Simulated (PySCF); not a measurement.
# CH₂ClF₃Si: core binding energies at several levels of theory, part 2 of 4

PySCF 2.14.0. Atoms count from 0.

**5. Core holes by ΔSCF: PBE0, X2C**

Job settings and geometry (Å):

```
{"job": {"kind": "xps", "xc": "PBE0"}, "charge": 0, "multiplicity": 1}
F      1.083108     1.498213    -1.026652
Si     0.933799     0.323652     0.076066
C     -0.827643    -0.429828    -0.083602
F     -1.049164    -0.981944    -1.282558
F     -0.977993    -1.396708     0.839702
Cl    -2.063391     0.825478     0.204052
H      1.059707     0.890581     1.439170
H      1.920122    -0.745182    -0.220968
```

With the program's defaults for keys left out, this is: delta-SCF UKS PBE0, pcX-2 on the ionised atom, pcseg-1 elsewhere, spin-free X2C.

What it wrote:

```text
ground state, core basis on atom 0 (F), 133 functions
  cycle   1  E = -1089.87104881  |g| = 8.72e-01
  cycle   2  E = -1089.62866636  |g| = 1.50e+00
  cycle   3  E = -1090.01205976  |g| = 5.53e-02
  cycle   4  E = -1090.01227408  |g| = 4.81e-02
  cycle   5  E = -1090.01261410  |g| = 7.36e-03
  cycle   6  E = -1090.01262584  |g| = 1.61e-03
  cycle   7  E = -1090.01262556  |g| = 4.56e-04
  E(ground) = -1090.01231737 Eh
hole in F 1s of atom 0
  cycle   1  E = -1063.67449173  |g| = 2.60e+00
  cycle   2  E = -1063.84524404  |g| = 1.96e+00
  cycle   3  E = -1064.56462824  |g| = 2.17e-01
  cycle   4  E = -1064.57098938  |g| = 1.18e-01
  cycle   5  E = -1064.57573017  |g| = 1.50e-02
  cycle   6  E = -1064.57579498  |g| = 5.50e-03
  cycle   7  E = -1064.57580704  |g| = 1.59e-03
  cycle   8  E = -1064.57580668  |g| = 4.97e-04
  E(ion) = -1064.57574307 Eh   <S^2> = 0.7550   hole on atom = 1.000   binding energy = 692.164 eV
ground state, core basis on atom 1 (Si), 144 functions
  cycle   1  E = -1090.03354780  |g| = 2.24e-01
  cycle   2  E = -1090.03246622  |g| = 1.21e-01
  cycle   3  E = -1090.03335988  |g| = 9.17e-02
  cycle   4  E = -1090.03469437  |g| = 6.35e-03
  cycle   5  E = -1090.03470193  |g| = 1.51e-03
  cycle   6  E = -1090.03470164  |g| = 2.20e-04
  E(ground) = -1090.03420071 Eh
hole in Si 1s of atom 1
  cycle   1  E = -1021.10734946  |g| = 4.38e+00
  cycle   2  E = -1021.49986322  |g| = 1.91e+00
  cycle   3  E = -1021.96998970  |g| = 6.78e-01
  cycle   4  E = -1022.13142607  |g| = 3.28e-01
  cycle   5  E = -1022.16544750  |g| = 8.24e-02
  cycle   6  E = -1022.16850635  |g| = 1.18e-02
  cycle   7  E = -1022.16855078  |g| = 5.94e-03
  cycle   8  E = -1022.16856121  |g| = 1.58e-03
  cycle   9  E = -1022.16856353  |g| = 2.44e-04
  E(ion) = -1022.16806004 Eh   <S^2> = 0.7518   hole on atom = 1.000   binding energy = 1846.732 eV
hole in Si 2p of atom 1
  cycle   1  E = -1085.71990387  |g| = 1.22e+00
  cycle   2  E = -1085.75569158  |g| = 9.37e-01
  cycle   3  E = -1085.99883294  |g| = 2.90e-01
  cycle   4  E = -1086.02894881  |g| = 8.96e-02
  cycle   5  E = -1086.03142933  |g| = 2.62e-02
  cycle   6  E = -1086.03177531  |g| = 4.26e-03
  cycle   7  E = -1086.03178463  |g| = 1.69e-03
  cycle   8  E = -1086.03178462  |g| = 6.22e-04
  cycle   9  E = -1086.03178474  |g| = 1.37e-04
  E(ion) = -1086.03127851 Eh   <S^2> = 0.7522   hole on atom = 1.002   binding energy = 108.925 eV
  2p3/2 = 108.669 eV   2p1/2 = 109.288 eV
ground state, core basis on atom 2 (C), 133 functions
  cycle   1  E = -1089.97290507  |g| = 7.19e-02
  cycle   2  E = -1089.97254042  |g| = 6.25e-02
  cycle   3  E = -1089.97320209  |g| = 2.46e-02
  cycle   4  E = -1089.97331291  |g| = 2.21e-03
  cycle   5  E = -1089.97331338  |g| = 6.71e-04
  cycle   6  E = -1089.97331289  |g| = 1.15e-04
  E(ground) = -1089.97287454 Eh
hole in C 1s of atom 2
  cycle   1  E = -1078.52324491  |g| = 1.51e+00
  cycle   2  E = -1077.10097604  |g| = 2.36e+00
  cycle   3  E = -1079.00810203  |g| = 3.93e-01
  cycle   4  E = -1079.06686855  |g| = 1.64e-01
  cycle   5  E = -1079.07941975  |g| = 5.76e-02
  cycle   6  E = -1079.08052145  |g| = 1.33e-02
  cycle   7  E = -1079.08059993  |g| = 3.10e-03
  cycle   8  E = -1079.08061484  |g| = 2.00e-03
  cycle   9  E = -1079.08061769  |g| = 1.02e-03
  cycle  10  E = -1079.08061989  |g| = 2.96e-04
  E(ion) = -1079.08022599 Eh   <S^2> = 0.7709   hole on atom = 1.000   binding energy = 296.404 eV
ground state, core basis on atom 3 (F), 133 functions
  cycle   1  E = -1090.01097412  |g| = 1.13e-01
  cycle   2  E = -1090.01065422  |g| = 6.37e-02
  cycle   3  E = -1090.01089697  |g| = 5.05e-02
  cycle   4  E = -1090.01127168  |g| = 2.08e-03
  cycle   5  E = -1090.01127271  |g| = 8.19e-04
  cycle   6  E = -1090.01127215  |g| = 1.23e-04
  E(ground) = -1090.01068313 Eh
hole in F 1s of atom 3
  cycle   1  E = -1063.63291111  |g| = 2.60e+00
  cycle   2  E = -1063.54793566  |g| = 2.13e+00
  cycle   3  E = -1064.45332608  |g| = 4.56e-01
  cycle   4  E = -1064.48633321  |g| = 3.50e-01
  cycle   5  E = -1064.53813369  |g| = 2.89e-02
  cycle   6  E = -1064.53836235  |g| = 1.54e-02
  cycle   7  E = -1064.53846222  |g| = 3.99e-03
  cycle   8  E = -1064.53846884  |g| = 6.30e-04
  cycle   9  E = -1064.53846999  |g| = 1.71e-04
  E(ion) = -1064.53790580 Eh   <S^2> = 0.7558   hole on atom = 1.000   binding energy = 693.150 eV
ground state, core basis on atom 5 (Cl), 144 functions
  cycle   1  E = -1090.14695525  |g| = 3.31e-01
  cycle   2  E = -1090.14609403  |g| = 1.10e-01
  cycle   3  E = -1090.14560087  |g| = 1.21e-01
  cycle   4  E = -1090.14794981  |g| = 6.40e-03
  cycle   5  E = -1090.14795330  |g| = 2.35e-03
  cycle   6  E = -1090.14795565  |g| = 3.55e-04
  E(ground) = -1090.14710168 Eh
hole in Cl 1s of atom 5
  cycle   1  E = -985.03495168  |g| = 5.51e+00
  cycle   2  E = -985.64804841  |g| = 2.03e+00
  cycle   3  E = -986.08794004  |g| = 7.12e-01
  cycle   4  E = -986.24747880  |g| = 3.02e-01
  cycle   5  E = -986.27677602  |g| = 8.76e-02
  cycle   6  E = -986.27923900  |g| = 1.96e-02
  cycle   7  E = -986.27940876  |g| = 5.80e-03
  cycle   8  E = -986.27942263  |g| = 1.10e-03
  cycle   9  E = -986.27942281  |g| = 5.13e-04
  cycle  10  E = -986.27942184  |g| = 1.20e-04
  E(ion) = -986.27843947 Eh   <S^2> = 0.7514   hole on atom = 1.000   binding energy = 2826.410 eV
hole in Cl 2p of atom 5
  cycle   1  E = -1082.08455987  |g| = 1.65e+00
  cycle   2  E = -1082.18505885  |g| = 1.16e+00
  cycle   3  E = -1082.51311095  |g| = 2.84e-01
  cycle   4  E = -1082.53832291  |g| = 1.24e-01
  cycle   5  E = -1082.54288746  |g| = 2.97e-02
  cycle   6  E = -1082.54326462  |g| = 7.45e-03
  cycle   7  E = -1082.54329087  |g| = 1.34e-03
  cycle   8  E = -1082.54329173  |g| = 8.10e-04
  cycle   9  E = -1082.54329187  |g| = 3.10e-04
  E(ion) = -1082.54237142 Eh   <S^2> = 0.7540   hole on atom = 1.001   binding energy = 206.935 eV
  2p3/2 = 206.232 eV   2p1/2 = 207.884 eV
```

Wall time 41 s (1 thread of Arm Neoverse V1, shared host); peak memory 0.56 GiB.

The holes in one table. −ε is the ground-state orbital energy:

| hole | stands for | environment | ΔSCF (eV; 2p as the shell's mean) | −ε (eV) | ⟨S²⟩ |
| --- | --- | --- | --- | --- | --- |
| F1s on F0 | F0 | fluorine bonded to Si | 692.16 | 674.9 | 0.755 |
| Si1s on Si1 | Si1 | silicon bonded to C, F, 2 H | 1846.73 | 1808.6 | 0.752 |
| Si2p on Si1 | Si1 | silicon bonded to C, F, 2 H | 108.87 | 101.4 | 0.752 |
| C1s on C2 | C2 | fully substituted sp3 carbon bonded to Cl and 2 F and Si | 296.40 | 284.6 | 0.771 |
| F1s on F3 | F3, F4 | fluorine of a CF2 group | 693.15 | 676.0 | 0.756 |
| Cl1s on Cl5 | Cl5 | chlorine bonded to C | 2826.41 | 2777.8 | 0.751 |
| Cl2p on Cl5 | Cl5 | chlorine bonded to C | 206.78 | 198.2 | 0.754 |

Each hole run stands for the others of its class of like atoms.

With the spin-orbit splitting: Si1 2p3/2 108.67, 2p1/2 109.29 eV; Cl5 2p3/2 206.23, 2p1/2 207.88 eV. The table gives each 2p level as the mean over the whole 2p shell (two parts 2p3/2, one part 2p1/2), which differs a little from the single hole in the log.

**6. X-ray photoelectron lines: PBE, X2C**

Settings changed since step 5:

```diff
@@ -1,2 +1,2 @@
-{"job": {"kind": "xps", "xc": "PBE0"}, "charge": 0, "multiplicity": 1}
+{"job": {"kind": "xps", "xc": "PBE"}, "charge": 0, "multiplicity": 1}
 F      1.083108     1.498213    -1.026652
```

Method: delta-SCF UKS PBE, pcX-2 on the ionised atom, pcseg-1 elsewhere, spin-free X2C.

What it wrote:

```text
ground state, core basis on atom 0 (F), 133 functions
  cycle   1  E = -1089.83813296  |g| = 8.53e-01
  cycle   2  E = -1089.27623342  |g| = 2.03e+00
  cycle   3  E = -1089.96015612  |g| = 1.36e-01
  cycle   4  E = -1089.96208428  |g| = 1.05e-01
  cycle   5  E = -1089.96363347  |g| = 1.97e-02
  cycle   6  E = -1089.96372283  |g| = 6.25e-03
  cycle   7  E = -1089.96373384  |g| = 1.93e-03
  cycle   8  E = -1089.96373248  |g| = 5.23e-04
  cycle   9  E = -1089.96373270  |g| = 6.31e-05
  E(ground) = -1089.96329897 Eh
hole in F 1s of atom 0
  cycle   1  E = -1063.63235426  |g| = 2.62e+00
  cycle   2  E = -1063.33957933  |g| = 2.36e+00
  cycle   3  E = -1064.46927323  |g| = 4.41e-01
  cycle   4  E = -1064.45152619  |g| = 4.90e-01
  cycle   5  E = -1064.53584356  |g| = 7.47e-02
  cycle   6  E = -1064.53789491  |g| = 2.38e-02
  cycle   7  E = -1064.53823220  |g| = 3.62e-03
  cycle   8  E = -1064.53823877  |g| = 8.75e-04
  cycle   9  E = -1064.53823820  |g| = 3.11e-04
  E(ion) = -1064.53813521 Eh   <S^2> = 0.7540   hole on atom = 1.000   binding energy = 691.854 eV
ground state, core basis on atom 1 (Si), 144 functions
  cycle   1  E = -1089.98555759  |g| = 2.79e-01
  cycle   2  E = -1089.98288999  |g| = 1.57e-01
  cycle   3  E = -1089.98160932  |g| = 1.77e-01
  cycle   4  E = -1089.98670282  |g| = 1.66e-02
  cycle   5  E = -1089.98674330  |g| = 4.71e-03
  cycle   6  E = -1089.98674668  |g| = 1.01e-03
  cycle   7  E = -1089.98674563  |g| = 2.75e-04
  E(ground) = -1089.98607338 Eh
hole in Si 1s of atom 1
  cycle   1  E = -1021.09849873  |g| = 4.42e+00
  cycle   2  E = -1019.01894811  |g| = 2.83e+00
  cycle   3  E = -1018.34682600  |g| = 1.91e+00
  cycle   4  E = -1021.87989931  |g| = 7.86e-01
  cycle   5  E = -1022.00181301  |g| = 6.39e-01
  cycle   6  E = -1022.15942678  |g| = 1.55e-01
  cycle   7  E = -1022.16793440  |g| = 6.60e-02
  cycle   8  E = -1022.16948449  |g| = 3.17e-02
  cycle   9  E = -1022.16989754  |g| = 5.36e-03
  cycle  10  E = -1022.16990490  |g| = 3.10e-03
  cycle  11  E = -1022.16990911  |g| = 1.03e-03
  cycle  12  E = -1022.16990865  |g| = 1.76e-04
  E(ion) = -1022.16923507 Eh   <S^2> = 0.7514   hole on atom = 1.000   binding energy = 1845.390 eV
hole in Si 2p of atom 1
  cycle   1  E = -1085.68640164  |g| = 1.23e+00
  cycle   2  E = -1084.00281543  |g| = 1.84e+00
  cycle   3  E = -1085.73356855  |g| = 6.11e-01
  cycle   4  E = -1085.99027523  |g| = 1.46e-01
  cycle   5  E = -1085.98818672  |g| = 1.64e-01
  cycle   6  E = -1086.00184183  |g| = 2.08e-02
  cycle   7  E = -1086.00202006  |g| = 8.84e-03
  cycle   8  E = -1086.00204317  |g| = 4.34e-03
  cycle   9  E = -1086.00205272  |g| = 5.55e-04
  cycle  10  E = -1086.00205230  |g| = 3.89e-04
  E(ion) = -1086.00137464 Eh   <S^2> = 0.7515   hole on atom = 1.002   binding energy = 108.429 eV
  2p3/2 = 108.160 eV   2p1/2 = 108.788 eV
ground state, core basis on atom 2 (C), 133 functions
  cycle   1  E = -1089.92269802  |g| = 9.00e-02
  cycle   2  E = -1089.92101425  |g| = 1.08e-01
  cycle   3  E = -1089.92303834  |g| = 4.11e-02
  cycle   4  E = -1089.92334811  |g| = 5.60e-03
  cycle   5  E = -1089.92335510  |g| = 2.12e-03
  cycle   6  E = -1089.92335809  |g| = 4.54e-04
  E(ground) = -1089.92271375 Eh
hole in C 1s of atom 2
  cycle   1  E = -1078.49861790  |g| = 1.52e+00
  cycle   2  E = -1073.02582788  |g| = 3.61e+00
  cycle   3  E = -1078.71528842  |g| = 9.04e-01
  cycle   4  E = -1078.87541119  |g| = 7.10e-01
  cycle   5  E = -1079.05139369  |g| = 1.22e-01
  cycle   6  E = -1079.05614500  |g| = 5.52e-02
  cycle   7  E = -1079.05701955  |g| = 2.32e-02
  cycle   8  E = -1079.05718626  |g| = 7.50e-03
  cycle   9  E = -1079.05721216  |g| = 2.15e-03
  cycle  10  E = -1079.05721316  |g| = 8.64e-04
  cycle  11  E = -1079.05721280  |g| = 2.70e-04
  E(ion) = -1079.05665402 Eh   <S^2> = 0.7652   hole on atom = 1.000   binding energy = 295.681 eV
ground state, core basis on atom 3 (F), 133 functions
  cycle   1  E = -1089.96195084  |g| = 1.43e-01
  cycle   2  E = -1089.96055399  |g| = 1.09e-01
  cycle   3  E = -1089.96108230  |g| = 9.35e-02
  cycle   4  E = -1089.96239672  |g| = 6.54e-03
  cycle   5  E = -1089.96240334  |g| = 2.10e-03
  cycle   6  E = -1089.96240448  |g| = 3.75e-04
  E(ground) = -1089.96156437 Eh
hole in F 1s of atom 3
  cycle   1  E = -1063.59236719  |g| = 2.62e+00
  cycle   2  E = -1062.72412558  |g| = 2.64e+00
  cycle   3  E = -1064.14880702  |g| = 8.31e-01
  cycle   4  E = -1064.28589544  |g| = 6.90e-01
  cycle   5  E = -1064.50073291  |g| = 6.76e-02
  cycle   6  E = -1064.50118178  |g| = 6.00e-02
  cycle   7  E = -1064.50246818  |g| = 1.56e-02
  cycle   8  E = -1064.50256480  |g| = 2.14e-03
  cycle   9  E = -1064.50256728  |g| = 7.02e-04
  cycle  10  E = -1064.50256674  |g| = 3.73e-04
  E(ion) = -1064.50178638 Eh   <S^2> = 0.7547   hole on atom = 1.000   binding energy = 692.796 eV
ground state, core basis on atom 5 (Cl), 144 functions
  cycle   1  E = -1090.10033074  |g| = 4.17e-01
  cycle   2  E = -1090.09834667  |g| = 1.38e-01
  cycle   3  E = -1090.09339604  |g| = 2.19e-01
  cycle   4  E = -1090.10127311  |g| = 1.50e-02
  cycle   5  E = -1090.10129993  |g| = 7.05e-03
  cycle   6  E = -1090.10130822  |g| = 1.52e-03
  cycle   7  E = -1090.10130875  |g| = 1.82e-04
  E(ground) = -1090.10015641 Eh
hole in Cl 1s of atom 5
  cycle   1  E = -985.03690521  |g| = 5.56e+00
  cycle   2  E = -985.02737884  |g| = 2.50e+00
  cycle   3  E = -985.48840925  |g| = 1.34e+00
  cycle   4  E = -986.18836074  |g| = 5.38e-01
  cycle   5  E = -986.26500278  |g| = 2.72e-01
  cycle   6  E = -986.29022057  |g| = 5.19e-02
  cycle   7  E = -986.29122068  |g| = 2.81e-02
  cycle   8  E = -986.29159341  |g| = 2.43e-03
  cycle   9  E = -986.29159748  |g| = 1.61e-03
  cycle  10  E = -986.29159554  |g| = 4.41e-04
  E(ion) = -986.29030443 Eh   <S^2> = 0.7511   hole on atom = 1.000   binding energy = 2824.810 eV
hole in Cl 2p of atom 5
  cycle   1  E = -1082.05343151  |g| = 1.67e+00
  cycle   2  E = -1081.66904210  |g| = 1.56e+00
  cycle   3  E = -1082.36995693  |g| = 5.80e-01
  cycle   4  E = -1082.49631060  |g| = 2.45e-01
  cycle   5  E = -1082.51262882  |g| = 8.33e-02
  cycle   6  E = -1082.51631972  |g| = 1.74e-02
  cycle   7  E = -1082.51645242  |g| = 5.78e-03
  cycle   8  E = -1082.51646228  |g| = 2.50e-03
  cycle   9  E = -1082.51646345  |g| = 7.49e-04
  cycle  10  E = -1082.51646581  |g| = 2.48e-04
  E(ion) = -1082.51525119 Eh   <S^2> = 0.7522   hole on atom = 1.001   binding energy = 206.396 eV
  2p3/2 = 205.652 eV   2p1/2 = 207.323 eV
```

Wall time 19 s (1 thread of Arm Neoverse V1, shared host); peak memory 0.56 GiB.

Binding energies by hole, beside the orbital energy of the ground state; the difference holds orbital relaxation and, for a density functional, its self-interaction error:

| hole | stands for | environment | ΔSCF (eV; 2p as the shell's mean) | −ε (eV) | ⟨S²⟩ |
| --- | --- | --- | --- | --- | --- |
| F1s on F0 | F0 | fluorine bonded to Si | 691.85 | 660.9 | 0.754 |
| Si1s on Si1 | Si1 | silicon bonded to C, F, 2 H | 1845.39 | 1785.2 | 0.751 |
| Si2p on Si1 | Si1 | silicon bonded to C, F, 2 H | 108.37 | 95.7 | 0.751 |
| C1s on C2 | C2 | fully substituted sp3 carbon bonded to Cl and 2 F and Si | 295.68 | 275.0 | 0.765 |
| F1s on F3 | F3, F4 | fluorine of a CF2 group | 692.80 | 661.9 | 0.755 |
| Cl1s on Cl5 | Cl5 | chlorine bonded to C | 2824.81 | 2749.0 | 0.751 |
| Cl2p on Cl5 | Cl5 | chlorine bonded to C | 206.21 | 190.8 | 0.752 |

Each hole run stands for the others of its class of like atoms.

With the spin-orbit splitting: Si1 2p3/2 108.16, 2p1/2 108.79 eV; Cl5 2p3/2 205.65, 2p1/2 207.32 eV. The table gives each 2p level as the mean over the whole 2p shell (two parts 2p3/2, one part 2p1/2), which differs a little from the single hole in the log.

**7. X-ray photoelectron lines: HF, X2C**

Settings changed since step 6:

```diff
@@ -1,2 +1,2 @@
-{"job": {"kind": "xps", "xc": "PBE"}, "charge": 0, "multiplicity": 1}
+{"job": {"kind": "xps", "xc": "HF"}, "charge": 0, "multiplicity": 1}
 F      1.083108     1.498213    -1.026652
```

Method: delta-SCF UKS HF, pcX-2 on the ionised atom, pcseg-1 elsewhere, spin-free X2C.

What it wrote:

```text
ground state, core basis on atom 0 (F), 133 functions
  cycle   1  E = -1087.60226479  |g| = 9.53e-01
  cycle   2  E = -1087.73509155  |g| = 6.60e-01
  cycle   3  E = -1087.81340187  |g| = 6.14e-02
  cycle   4  E = -1087.81518029  |g| = 2.01e-02
  cycle   5  E = -1087.81536235  |g| = 6.43e-03
  cycle   6  E = -1087.81538306  |g| = 1.76e-03
  cycle   7  E = -1087.81538531  |g| = 4.88e-04
  E(ground) = -1087.81538531 Eh
hole in F 1s of atom 0
  cycle   1  E = -1061.48264092  |g| = 2.56e+00
  cycle   2  E = -1062.15674650  |g| = 1.15e+00
  cycle   3  E = -1062.36855889  |g| = 7.61e-02
  cycle   4  E = -1062.36996524  |g| = 1.69e-02
  cycle   5  E = -1062.37014672  |g| = 7.73e-03
  cycle   6  E = -1062.37018337  |g| = 2.89e-03
  cycle   7  E = -1062.37018831  |g| = 5.65e-04
  cycle   8  E = -1062.37018859  |g| = 2.52e-04
  E(ion) = -1062.37018859 Eh   <S^2> = 0.7607   hole on atom = 1.000   binding energy = 692.399 eV
ground state, core basis on atom 1 (Si), 144 functions
  cycle   1  E = -1087.83548272  |g| = 9.54e-02
  cycle   2  E = -1087.83607124  |g| = 4.14e-02
  cycle   3  E = -1087.83631117  |g| = 1.01e-02
  cycle   4  E = -1087.83632860  |g| = 8.73e-04
  cycle   5  E = -1087.83632899  |g| = 3.20e-04
  E(ground) = -1087.83632899 Eh
hole in Si 1s of atom 1
  cycle   1  E = -1018.81143991  |g| = 4.31e+00
  cycle   2  E = -1019.74989150  |g| = 9.95e-01
  cycle   3  E = -1019.83857620  |g| = 1.20e-01
  cycle   4  E = -1019.84197290  |g| = 5.58e-02
  cycle   5  E = -1019.84301567  |g| = 7.86e-03
  cycle   6  E = -1019.84308273  |g| = 3.21e-03
  cycle   7  E = -1019.84310089  |g| = 1.58e-03
  cycle   8  E = -1019.84310632  |g| = 7.93e-04
  cycle   9  E = -1019.84310766  |g| = 4.07e-04
  E(ion) = -1019.84310766 Eh   <S^2> = 0.7544   hole on atom = 1.000   binding energy = 1850.190 eV
hole in Si 2p of atom 1
  cycle   1  E = -1083.52670518  |g| = 1.20e+00
  cycle   2  E = -1083.80255731  |g| = 3.89e-01
  cycle   3  E = -1083.82790144  |g| = 6.24e-02
  cycle   4  E = -1083.82914233  |g| = 2.72e-02
  cycle   5  E = -1083.82949841  |g| = 7.14e-03
  cycle   6  E = -1083.82957501  |g| = 3.30e-03
  cycle   7  E = -1083.82959500  |g| = 1.44e-03
  cycle   8  E = -1083.82959899  |g| = 6.16e-04
  cycle   9  E = -1083.82959959  |g| = 2.79e-04
  E(ion) = -1083.82959959 Eh   <S^2> = 0.7567   hole on atom = 1.002   binding energy = 109.029 eV
  2p3/2 = 108.812 eV   2p1/2 = 109.406 eV
ground state, core basis on atom 2 (C), 133 functions
  cycle   1  E = -1087.77656776  |g| = 4.76e-02
  cycle   2  E = -1087.77693911  |g| = 1.48e-02
  cycle   3  E = -1087.77697912  |g| = 6.92e-03
  cycle   4  E = -1087.77698904  |g| = 9.13e-04
  cycle   5  E = -1087.77698944  |g| = 3.82e-04
  E(ground) = -1087.77698944 Eh
hole in C 1s of atom 2
  cycle   1  E = -1076.29117188  |g| = 1.49e+00
  cycle   2  E = -1076.50679020  |g| = 1.03e+00
  cycle   3  E = -1076.83548485  |g| = 1.88e-01
  cycle   4  E = -1076.84972736  |g| = 4.81e-02
  cycle   5  E = -1076.85123628  |g| = 2.40e-02
  cycle   6  E = -1076.85215706  |g| = 1.64e-02
  cycle   7  E = -1076.85306428  |g| = 9.70e-03
  cycle   8  E = -1076.85349565  |g| = 4.02e-03
  cycle   9  E = -1076.85354614  |g| = 1.92e-03
  cycle  10  E = -1076.85355497  |g| = 8.93e-04
  cycle  11  E = -1076.85355741  |g| = 4.26e-04
  E(ion) = -1076.85355741 Eh   <S^2> = 0.8445   hole on atom = 1.000   binding energy = 297.242 eV
ground state, core basis on atom 3 (F), 133 functions
  cycle   1  E = -1087.81386526  |g| = 4.23e-02
  cycle   2  E = -1087.81400836  |g| = 1.17e-02
  cycle   3  E = -1087.81402835  |g| = 5.84e-03
  cycle   4  E = -1087.81403382  |g| = 8.74e-04
  cycle   5  E = -1087.81403427  |g| = 2.45e-04
  E(ground) = -1087.81403427 Eh
hole in F 1s of atom 3
  cycle   1  E = -1061.43890755  |g| = 2.56e+00
  cycle   2  E = -1062.09851980  |g| = 1.18e+00
  cycle   3  E = -1062.33061717  |g| = 9.22e-02
  cycle   4  E = -1062.33289822  |g| = 2.82e-02
  cycle   5  E = -1062.33322101  |g| = 1.29e-02
  cycle   6  E = -1062.33333574  |g| = 3.70e-03
  cycle   7  E = -1062.33334937  |g| = 1.14e-03
  cycle   8  E = -1062.33335122  |g| = 5.19e-04
  cycle   9  E = -1062.33335173  |g| = 2.52e-04
  E(ion) = -1062.33335173 Eh   <S^2> = 0.7620   hole on atom = 1.000   binding energy = 693.365 eV
ground state, core basis on atom 5 (Cl), 144 functions
  cycle   1  E = -1087.94490305  |g| = 1.29e-01
  cycle   2  E = -1087.94542452  |g| = 3.90e-02
  cycle   3  E = -1087.94561530  |g| = 1.53e-02
  cycle   4  E = -1087.94565271  |g| = 1.24e-03
  cycle   5  E = -1087.94565348  |g| = 5.46e-04
  cycle   6  E = -1087.94565366  |g| = 1.83e-04
  E(ground) = -1087.94565366 Eh
hole in Cl 1s of atom 5
  cycle   1  E = -982.70693376  |g| = 5.42e+00
  cycle   2  E = -983.79936218  |g| = 1.15e+00
  cycle   3  E = -983.91839206  |g| = 1.21e-01
  cycle   4  E = -983.92165738  |g| = 2.90e-02
  cycle   5  E = -983.92195480  |g| = 7.37e-03
  cycle   6  E = -983.92199501  |g| = 3.00e-03
  cycle   7  E = -983.92200568  |g| = 1.31e-03
  cycle   8  E = -983.92200854  |g| = 6.15e-04
  cycle   9  E = -983.92200946  |g| = 3.16e-04
  E(ion) = -983.92200946 Eh   <S^2> = 0.7532   hole on atom = 1.000   binding energy = 2830.628 eV
hole in Cl 2p of atom 5
  cycle   1  E = -1079.88841309  |g| = 1.63e+00
  cycle   2  E = -1080.28560564  |g| = 5.63e-01
  cycle   3  E = -1080.33502632  |g| = 4.36e-02
  cycle   4  E = -1080.33602651  |g| = 2.20e-02
  cycle   5  E = -1080.33632183  |g| = 9.17e-03
  cycle   6  E = -1080.33646149  |g| = 4.72e-03
  cycle   7  E = -1080.33650515  |g| = 2.38e-03
  cycle   8  E = -1080.33651999  |g| = 1.10e-03
  cycle   9  E = -1080.33652364  |g| = 3.61e-04
  E(ion) = -1080.33652364 Eh   <S^2> = 0.7667   hole on atom = 1.001   binding energy = 207.055 eV
  2p3/2 = 206.491 eV   2p1/2 = 208.097 eV
```

It took 28 s on 1 thread of Arm Neoverse V1, shared host; peak memory 0.56 GiB.

The holes in one table. −ε is the ground-state orbital energy:

| hole | stands for | environment | ΔSCF (eV; 2p as the shell's mean) | −ε (eV) | ⟨S²⟩ |
| --- | --- | --- | --- | --- | --- |
| F1s on F0 | F0 | fluorine bonded to Si | 692.40 | 716.6 | 0.761 |
| Si1s on Si1 | Si1 | silicon bonded to C, F, 2 H | 1850.19 | 1878.3 | 0.754 |
| Si2p on Si1 | Si1 | silicon bonded to C, F, 2 H | 109.01 | 117.2 | 0.757 |
| C1s on C2 | C2 | fully substituted sp3 carbon bonded to Cl and 2 F and Si | 297.24 | 312.5 | 0.845 |
| F1s on F3 | F3, F4 | fluorine of a CF2 group | 693.36 | 717.7 | 0.762 |
| Cl1s on Cl5 | Cl5 | chlorine bonded to C | 2830.63 | 2863.7 | 0.753 |
| Cl2p on Cl5 | Cl5 | chlorine bonded to C | 207.03 | 219.2 | 0.767 |

Each hole run stands for the others of its class of like atoms.

With the spin-orbit splitting: Si1 2p3/2 108.81, 2p1/2 109.41 eV; Cl5 2p3/2 206.49, 2p1/2 208.10 eV. The table gives each 2p level as the mean over the whole 2p shell (two parts 2p3/2, one part 2p1/2), which differs a little from the single hole in the log.

(Continued in part 3 of 4.)
